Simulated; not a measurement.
**SnGe3Te4: from a guess to a relaxed structure**

Aim: relax a trial structure of SnGe3Te4 and see where it ends.

Computed with an electronic-structure code (DFT PBE, scalar-relativistic, plane waves, PAW, unless a step's input says otherwise).

### Step 1. The system as given

The structure is cubic, space group Pm-3m (No. 221). The conventional cell has a = 6.075 Å, b = 6.075 Å, c = 6.075 Å, α = 90.00°, β = 90.00°, γ = 90.00°. Sn (site symmetry m-3m) has 6 Te at 3.04 Å as nearest neighbours. Ge (site symmetry 4/mmm) has 6 Te at 3.04 Å as nearest neighbours. Around Te (site symmetry 4/mmm) lie 2 Sn at 3.04 Å and 4 Ge at 3.04 Å. Te (site symmetry m-3m) is surrounded by 6 Ge at 3.04 Å.

Structure file:

```cif
data_structure
_symmetry_space_group_name_H-M 'Pm-3m'
_symmetry_Int_Tables_number 221
_cell_length_a 6.0749
_cell_length_b 6.0749
_cell_length_c 6.0749
_cell_angle_alpha 90.000
_cell_angle_beta 90.000
_cell_angle_gamma 90.000
_cell_volume 224.19
loop_
_atom_site_label
_atom_site_type_symbol
_atom_site_symmetry_multiplicity
_atom_site_Wyckoff_symbol
_atom_site_fract_x
_atom_site_fract_y
_atom_site_fract_z
_atom_site_occupancy
Sn1 Sn 1 b 0.50000 0.50000 0.50000 1
Ge1 Ge 3 d 0.00000 0.00000 0.50000 1
Te1 Te 3 c 0.50000 0.50000 0.00000 1
Te2 Te 1 a 0.00000 0.00000 0.00000 1
```

The start is an ordering of an alloy on its end members' structure types: elements ordered on the sites of the GeTe type, Ge/Sn on Ge (Pm-3m, No. 221).

### Step 2. A first look at the guess

Input file input.yaml:

```yaml
crystal:
  lattice:
    - [6.07492524, 0.0, 0.0]
    - [0.0, 6.07492524, 0.0]
    - [0.0, 0.0, 6.07492524]
  atoms:
    - { symbol: Sn, position: [0.5, 0.5, 0.5] }
    - { symbol: Ge, position: [0.0, 0.0, 0.5] }
    - { symbol: Ge, position: [0.5, 0.0, 0.0] }
    - { symbol: Ge, position: [0.0, 0.5, 0.0] }
    - { symbol: Te, position: [0.5, 0.5, 0.0] }
    - { symbol: Te, position: [0.0, 0.5, 0.5] }
    - { symbol: Te, position: [0.5, 0.0, 0.5] }
    - { symbol: Te, position: [0.0, 0.0, 0.0] }
basis:
  ecutwfc: 420
kpoints:
  mp_grid: { grid: [4, 4, 4] }
hamiltonian:
  xc: pbe
scf:
  occupations: { method: gaussian, width: 0.1 }
  lower_state_search: "off"
output:
  forces: true
  stress: true
  eigenvalues: true
```

Command:

```console
$ dft run input.yaml --threads 1 --pin off --max-ram 2560MiB --backend cpu --events-out ev --progress --plain --runs-dir out
```

The program printed (excerpt; [...] marks lines left out):

```text
[...]
SCF converged after 7 iterations
Free energy (F): -46829.798164 eV
[...]
E sigma→0 (E₀):  -46829.796559 eV
Entropy (-TS):   -0.003209 eV (-0.401 meV/atom)
Fermi energy:    9.564144 eV
[...]
--- Forces (eV/Å), atoms counted from 1 ---
  atom   1  Sn     0.00000000     0.00000000     0.00000000
  atom   2  Ge     0.00000000     0.00000000     0.00000000
  atom   3  Ge     0.00000000    -0.00000000     0.00000000
  atom   4  Ge     0.00000000     0.00000000     0.00000000
  atom   5  Te     0.00000000    -0.00000000     0.00000000
  atom   6  Te     0.00000000     0.00000000     0.00000000
  atom   7  Te     0.00000000    -0.00000000    -0.00000000
  atom   8  Te     0.00000000    -0.00000000     0.00000000
[...]
--- Stress (GPa, compression-positive) ---
        1.090986       0.000000       0.000000
        0.000000       1.090986       0.000000
        0.000000       0.000000       1.090986
  P = ⅓ Tr σ = 1.0910 GPa (10.910 kbar)
--- Band table (eV; the first three rows and the last of 10) ---
[...]
```

Run time: 26 s. Hardware: 1 thread of Intel Xeon at 2.50GHz (Skylake/Cascade Lake), shared host; peak memory 0.56 GiB.

Read-out: pressure 1.1 GPa, largest force 0.00 eV/Å, gap on this mesh none (metal). The coarse relaxation is skipped.

(Continued in part 2 of 3.)
